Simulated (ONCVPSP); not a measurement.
# P: generating and testing an ONCV potential

Task: generate the file, and judge it by its errors in other configurations, its logarithmic derivatives, its ghosts and its cutoff.

Program: ONCVPSP 4.0.1. Reference atom: PBE, scalar-relativistic, spherical and spin-unpolarised. All values are calculated.

## (1) Settings

Typed settings, in words:

| Item | Value |
| --- | --- |
| element | phosphorus (P, Z = 15) |
| type | optimised norm-conserving Vanderbilt (ONCV) |
| frozen core | [He] |
| valence charge | 13 |
| reference configuration | 2s2 2p6 3s2 3p2.75 (charge +0.25) |
| partial waves | 2s+3s: rc 0.40 bohr, ncon 4, nbas 8, qcut 24.2 1/bohr, 2 projectors; 2p+3p: rc 1.00 bohr, ncon 4, nbas 7, qcut 14 1/bohr, 2 projectors; d scattering state at 0.28 Ha: rc 1.00 bohr, ncon 4, nbas 8, qcut 10.8 1/bohr, 2 projectors, debl 3 Ha |
| local potential | polynomial inside 0.30 bohr (lpopt 5, dvloc0 -1 Ha) |
| core correction | not asked for |

An earlier all-electron run gives the scale for the radii.

All-electron outer shells of the reference configuration (PBE, scalar-relativistic, ld1.x):

```csv
shell,level (eV),outermost node (bohr),outermost maximum (bohr)
1s,-2086.62,–,0.07
2s,-176.41,0.14,0.42
2p,-126.92,–,0.36
3s,-16.14,0.65,1.58
3p,-7.53,0.64,1.81
```

## (2) Generation

Input file P.dat:

```
# ATOM AND REFERENCE CONFIGURATION
# atsym  z   nc   nv     iexc    psfile
  P 15.00    1    4        4      upf
#
#   n    l    f
    1    0    2.00
    2    0    2.00
    2    1    6.00
    3    0    2.00
    3    1    2.75
#
# PSEUDOPOTENTIAL AND OPTIMIZATION
# lmax
    2
#
#   l,   rc,      ep,       ncon, nbas, qcut
    0    0.40    0.00    4    8   24.20
    1    1.00    0.00    4    7   14.00
    2    1.00    0.28    4    8   10.80
#
# LOCAL POTENTIAL
# lloc, lpopt,  rc(5),   dvloc0
    4    5    0.30   -1.00
#
# VANDERBILT-KLEINMAN-BYLANDER PROJECTORs
# l, nproj, debl
    0    2    2.50
    1    2    2.10
    2    2    3.00
#
# MODEL CORE CHARGE
# icmod, fcfact, rcfact
    0    0.00    0.00
#
# LOG DERIVATIVE ANALYSIS
# epsh1, epsh2, depsh
   -8.00    5.00    0.04
#
# OUTPUT GRID
# rlmax, drl
    6.00    0.01
#
# TEST CONFIGURATIONS
# ncnf
    4
# nvcnf
#   n    l    f
    4
    2    0    2.00
    2    1    6.00
    3    0    2.00
    3    1    3.00
#
    4
    2    0    2.00
    2    1    6.00
    3    0    2.00
    3    1    2.00
#
    4
    2    0    2.00
    2    1    6.00
    3    0    2.00
    3    1    1.00
#
    4
    2    0    2.00
    2    1    6.00
    3    0    1.00
    3    1    4.00
#
```

Started as:

```bash
oncvpsp.x < P.dat > P.out
```

The output, P.out (without the consistency checks and plot data):

```text
ONCVPSP  (Optimized Norm-Conservinng Vanderbilt PSeudopotential)
scalar-relativistic version 4.0.1

#   n    l    f        energy (Ha)
    1    0    2.00    -7.6682043E+01
    2    0    2.00    -6.4829828E+00
    2    1    6.00    -4.6640933E+00
    3    0    2.00    -5.9329146E-01
    3    1    2.75    -2.7680361E-01

Reference configufation results
  iterations    23
  all-electron total energy (Ha)   -3.41842336D+02

Begin loop to  construct optimized pseudo wave functions
and semi-local pseudopoentials for all angular momenta

Calculating optimized projector #   1

 for l=   0

    Fraction of norm inside rc  0.323981
    Optimizing pswf for qcut=  24.17 a_B^-1,  ecut= 292.09 Ha
    Residual kinetic energy error=  1.00D-05 Ha

    Energy error per electron        Cutoff
         Ha          eV             Ha
         0.01000     0.27211      169.24
         0.00100     0.02721      218.61
         0.00010     0.00272      257.92
         0.00001     0.00027      293.24

Calculating optimized projector #   2

 for l=   0

    Fraction of norm inside rc  0.026369
    Optimizing pswf for qcut=  24.17 a_B^-1,  ecut= 292.09 Ha
    Residual kinetic energy error=  1.96D-05 Ha

    Energy error per electron        Cutoff
         Ha          eV             Ha
         0.01000     0.27211      109.47
         0.00100     0.02721      165.03
         0.00010     0.00272      209.52
         0.00001     0.00027      583.26

Calculating optimized projector #   1

 for l=   1

    Fraction of norm inside rc  0.962435
    Optimizing pswf for qcut=  14.02 a_B^-1,  ecut=  98.23 Ha
    Residual kinetic energy error=  1.44D-05 Ha

    Energy error per electron        Cutoff
         Ha          eV             Ha
         0.01000     0.27211       69.38
         0.00100     0.02721       81.22
         0.00010     0.00272       90.43
         0.00001     0.00027      110.17

Calculating optimized projector #   2

 for l=   1

    Fraction of norm inside rc  0.048133
    Optimizing pswf for qcut=  14.02 a_B^-1,  ecut=  98.23 Ha
    Residual kinetic energy error=  1.88D-05 Ha

    Energy error per electron        Cutoff
         Ha          eV             Ha
         0.01000     0.27211       59.38
         0.00100     0.02721       76.33
         0.00010     0.00272       89.34
         0.00001     0.00027      116.89

   Wellstate for l =  2  n =  3
     eigenvalue =   0.2800
     asymptotic potential =   0.7800
     half-point radius =  3.6783

   Wellstate for l =  2  n =  5
     eigenvalue =   3.2800
     asymptotic potential =   3.7800
     half-point radius =  3.0799

Calculating optimized projector #   1

 for l=   2

    Fraction of norm inside rc  0.043279
    Optimizing pswf for qcut=  10.80 a_B^-1,  ecut=  58.36 Ha
    Residual kinetic energy error=  1.55D-05 Ha

    Energy error per electron        Cutoff
         Ha          eV             Ha
         0.01000     0.27211       19.50
         0.00100     0.02721       35.23
         0.00010     0.00272       48.21
         0.00001     0.00027       65.05

Calculating optimized projector #   2

 for l=   2

    Fraction of norm inside rc  0.088462
    Optimizing pswf for qcut=  10.80 a_B^-1,  ecut=  58.36 Ha
    Residual kinetic energy error=  1.66D-04 Ha

    Energy error per electron        Cutoff
         Ha          eV             Ha
         0.01000     0.27211       33.53
         0.00100     0.02721       48.61
         0.00010     0.00272       61.22
         0.00001     0.00027      112.48

Construct Vanderbilt / Kleinmman-Bylander projectors

B matrix Hermiticity error, ll=   0
   1   2    8.6854E-04

  Orthonormal projector coefficients  6.0575E+01  1.0247E+01

B matrix Hermiticity error, ll=   1
   1   2    4.2006E-04

  Orthonormal projector coefficients -1.8686E+01 -6.0915E+00

B matrix Hermiticity error, ll=   2
   1   2   -5.7672E-05

  Orthonormal projector coefficients -3.8532E+01 -5.9369E+00

Pseudoatom total energy -121.369624

Diagnostic tests using Vanderbilt-Kleinman-Bylander pseudopotentials
  1 or more projectors used as specified by nproj input data

   l    rcore       rmatch      e in        delta e   norm test  slope test

   0   0.4020744   0.4142823  -6.4829828  -0.0003389   1.0002449   0.9972904
   0   0.4020744   0.4142823  -0.5932915   0.0000447   1.0002096   1.0003206

   1   1.0041475   1.0346356  -4.6640933  -0.0000049   1.0002133   1.0002108
   1   1.0041475   1.0346356  -0.2768036   0.0000165   1.0000672   1.0000580

   2   1.0041475   1.0346356   0.2800000   0.0000405   1.0001214   1.0001214
   2   1.0041475   1.0346356   3.2800000   0.0000128   1.0004177   1.0004177

 Testing for bound ghosts
   n   l    E NL Schr. Eq   E Basis Diag.   E Cutoff

   1   0       -6.483322       -6.287736   1611.22
   2   0       -0.593247        6.890336   1611.22

   2   1       -4.664098       -4.664006    222.09
   3   1       -0.276787       -0.027106    222.09

 Testing for highly-localized positive-energy ghosts
       l    <radius>/rc     E Basis Diag.   E Cutoff

       2        0.457308        6.694862    338.92  WARNING - GHOST(+)

Test configuration 0

   n   l     f        eae           eps        diff
   1   0  2.0000  -76.68204307
   2   0  2.0000   -6.48298281   -6.48332175   -3.39D-04
   2   1  6.0000   -4.66409331   -4.66409822   -4.91D-06
   3   0  2.0000   -0.59329146   -0.59324676    4.47D-05
   3   1  2.7500   -0.27680361   -0.27678713    1.65D-05

    Total energies and differences
      AE_ref= -3.41842336D+02  AE_tst= -3.41842336D+02  dif=  0.00D+00
      PS_ref= -1.21369624D+02  PS_tst= -1.21369624D+02  dif= -2.27D-13
      PSP excitation error=  2.27D-13

Test configuration 1

   n   l     f        eae           eps        diff
   1   0  2.0000  -76.59189075
   2   0  2.0000   -6.39406272   -6.39447318   -4.10D-04
   2   1  6.0000   -4.57504848   -4.57526284   -2.14D-04
   3   0  2.0000   -0.51336413   -0.51332036    4.38D-05
   3   1  3.0000   -0.20237180   -0.20236044    1.14D-05

    Total energies and differences
      AE_ref= -3.41842336D+02  AE_tst= -3.41902143D+02  dif= -5.98D-02
      PS_ref= -1.21369624D+02  PS_tst= -1.21429431D+02  dif= -5.98D-02
      PSP excitation error=  3.13D-07

Test configuration 2

   n   l     f        eae           eps        diff
   1   0  2.0000  -76.99054902
   2   0  2.0000   -6.78485345   -6.78490062   -4.72D-05
   2   1  6.0000   -4.96658816   -4.96560195    9.86D-04
   3   0  2.0000   -0.85579034   -0.85573673    5.36D-05
   3   1  2.0000   -0.52239719   -0.52234515    5.20D-05

    Total energies and differences
      AE_ref= -3.41842336D+02  AE_tst= -3.41544589D+02  dif=  2.98D-01
      PS_ref= -1.21369624D+02  PS_tst= -1.21071883D+02  dif=  2.98D-01
      PSP excitation error=  6.34D-06

Test configuration 3

   n   l     f        eae           eps        diff
   1   0  2.0000  -77.48150135
   2   0  2.0000   -7.25895834   -7.25842693    5.31D-04
   2   1  6.0000   -5.44219278   -5.43893522    3.26D-03
   3   0  2.0000   -1.24787342   -1.24777721    9.62D-05
   3   1  1.0000   -0.89209700   -0.89191837    1.79D-04

    Total energies and differences
      AE_ref= -3.41842336D+02  AE_tst= -3.40840950D+02  dif=  1.00D+00
      PS_ref= -1.21369624D+02  PS_tst= -1.20368311D+02  dif=  1.00D+00
      PSP excitation error=  7.39D-05

Test configuration 4

   n   l     f        eae           eps        diff
   1   0  2.0000  -76.64992672
   2   0  2.0000   -6.45049880   -6.45211185   -1.61D-03
   2   1  6.0000   -4.63105411   -4.63276300   -1.71D-03
   3   0  1.0000   -0.53928213   -0.53925189    3.02D-05
   3   1  4.0000   -0.22312553   -0.22312618   -6.49D-07

    Total energies and differences
      AE_ref= -3.41842336D+02  AE_tst= -3.41588520D+02  dif=  2.54D-01
      PS_ref= -1.21369624D+02  PS_tst= -1.21115832D+02  dif=  2.54D-01
      PSP excitation error=  2.41D-05
```

It took 3.7 s on 1 thread of Intel Xeon Platinum 8488C, shared host.

Partial waves on a coarse radial grid (AE all-electron, PS pseudo):

| r (bohr) | 2p AE | 2p PS | 2s AE | 2s PS |
| --- | --- | --- | --- | --- |
| 0.050 | 0.1871 | 0.0538 | -0.6703 | 0.1053 |
| 0.100 | 0.5261 | 0.2064 | -0.4164 | 0.2599 |
| 0.150 | 0.8482 | 0.4335 | 0.0902 | 0.4830 |
| 0.200 | 1.0970 | 0.7001 | 0.5831 | 0.7528 |
| 0.250 | 1.2627 | 0.9678 | 0.9696 | 1.0218 |
| 0.300 | 1.3526 | 1.2006 | 1.2305 | 1.2402 |
| 0.350 | 1.3820 | 1.3728 | 1.3804 | 1.3807 |
| 0.400 | 1.3651 | 1.4688 | 1.4400 | 1.4396 |
| 0.450 | 1.3163 | 1.4896 | 1.4343 | 1.4339 |
| 0.500 | 1.2458 | 1.4434 | 1.3822 | 1.3819 |
| 0.550 | 1.1624 | 1.3487 | 1.3007 | 1.3005 |
| 0.600 | 1.0724 | 1.2250 | 1.2021 | 1.2019 |
| 0.650 | 0.9803 | 1.0903 | 1.0952 | 1.0950 |
| 0.700 | 0.8894 | 0.9590 | 0.9866 | 0.9864 |
| 0.750 | 0.8019 | 0.8399 | 0.8807 | 0.8805 |
| 0.800 | 0.7191 | 0.7361 | 0.7800 | 0.7799 |
| 0.850 | 0.6421 | 0.6479 | 0.6866 | 0.6865 |
| 0.900 | 0.5711 | 0.5723 | 0.6011 | 0.6009 |
| 0.950 | 0.5062 | 0.5062 | 0.5237 | 0.5236 |
| 1.000 | 0.4475 | 0.4474 | 0.4546 | 0.4545 |
| 1.050 | 0.3946 | 0.3945 | 0.3932 | 0.3931 |
| 1.100 | 0.3473 | 0.3472 | 0.3392 | 0.3391 |
| 1.150 | 0.3052 | 0.3051 | 0.2920 | 0.2919 |
| 1.200 | 0.2678 | 0.2677 | 0.2508 | 0.2508 |
| 1.250 | 0.2347 | 0.2346 | 0.2150 | 0.2150 |
| 1.300 | 0.2054 | 0.2053 | 0.1840 | 0.1840 |

## (3) The configuration tests of the same run

Energies count from the reference configuration 2s2 2p6 3s2 3p2.75; the error is all-electron less pseudo.

```tsv
valence configuration	charge	ΔE all-electron (eV)	error AE − PS (meV)
2s2 2p6 3s2 3p3	0	-1.627	0.0
2s2 2p6 3s2 3p2	+1	8.102	+0.2
2s2 2p6 3s2 3p1	+2	27.249	+2.0
2s2 2p6 3s1 3p4	0	6.907	+0.7
```

## (4) Logarithmic derivatives

Taken from the files of the generation run. The phase is arctan(r·R′/R) of the radial function R, unwrapped, with energies in Ha. A pole is an energy at which the radial function vanishes at the test radius. The pseudo phase is shifted by a multiple of π to meet the all-electron one at the reference energy. Levels narrower than the energy grid can be missing from the poles. The last column is the largest difference on the grid between −0.5 and +0.5 Ha.

| channel | radius (bohr) | reference (Ha) | poles AE | poles PS | window around the reference with phases within 0.05 rad (Ha) | largest difference near zero (rad) |
| --- | --- | --- | --- | --- | --- | --- |
| s | 0.41 | -0.59 | none | none | the whole range | 0.000 |
| p | 1.02 | -0.28 | -4.13 | -4.13 | the whole range | 0.000 |
| d | 1.02 | 0.28 | none | none | the whole range | 0.000 |

Phases (rad) along the scan:

```csv
E (Ha),p AE,p PS,s AE,s PS
-7.96,1.121,1.121,-0.632,-0.632
-7.24,1.043,1.042,-0.688,-0.688
-6.52,0.893,0.892,-0.741,-0.741
-5.80,0.478,0.477,-0.790,-0.790
-5.08,-0.793,-0.794,-0.837,-0.837
-4.36,-1.480,-1.480,-0.880,-0.880
-3.64,-1.702,-1.703,-0.920,-0.920
-2.92,-1.829,-1.829,-0.958,-0.958
-2.20,-1.933,-1.933,-0.993,-0.993
-1.48,-2.042,-2.042,-1.026,-1.026
-0.76,-2.179,-2.179,-1.057,-1.057
-0.04,-2.369,-2.369,-1.086,-1.086
0.68,-2.654,-2.654,-1.113,-1.113
1.40,-3.059,-3.062,-1.138,-1.138
2.12,-3.511,-3.516,-1.161,-1.161
2.84,-3.870,-3.878,-1.184,-1.184
3.56,-4.109,-4.117,-1.204,-1.204
4.28,-4.264,-4.274,-1.224,-1.224
5.00,-4.371,-4.381,-1.243,-1.243
```

## (5) Plane-wave cutoff and ghosts

Read off the output, the cutoffs (Ha) at which the residual kinetic energy of the hardest occupied pseudo-wave falls to 1 and 0.1 mHa per electron: 219 Ha and 258 Ha.

The program's own ghost test: no bound ghost flagged; GHOST(+) flagged for d at 182.2 eV.

Cutoff (Ha) at which the first wave of each channel reaches a given error (Ha per electron):

| error | s | p | d |
| --- | --- | --- | --- |
| 1.0e-02 | 169.2 | 69.4 | 19.5 |
| 3.2e-03 | 195.4 | 75.7 | 27.7 |
| 1.0e-03 | 218.6 | 81.2 | 35.2 |
| 3.2e-04 | 239.3 | 86.1 | 42.1 |
| 1.0e-04 | 257.9 | 90.4 | 48.2 |
| 3.2e-05 | 274.5 | 95.0 | 54.2 |
| 1.0e-05 | 293.2 | 110.2 | 65.0 |

## (6) Results

| quantity | value |
| --- | --- |
| cutoffs for 1 and 0.1 mHa per electron, occupied waves | 219 Ha and 258 Ha |
| bound ghosts | none found |
| GHOST(+) flags | d at 182 eV |
| largest test error (AE − PS) | +2.0 meV, for 2s2 2p6 3s2 3p1 |
| largest phase difference near zero energy, channels read | 0.000 rad |

What this shows: The worst unpolarised test, 2s2 2p6 3s2 3p1, is off by 2.0 meV on 27.2 eV; by total energies transferability rates as very good. The potential is very hard: the looser tolerance needs 219 Ha. At the looser tolerance the 2s wave is the slowest; 3s needs 165 Ha. It is free of bound ghosts as far as tested. Near zero energy the phases of the channels with partial waves agree within 0.001 rad. The program also flags highly localised states, GHOST(+) (d). These are tests on the free atom; a crystal test is still owed.
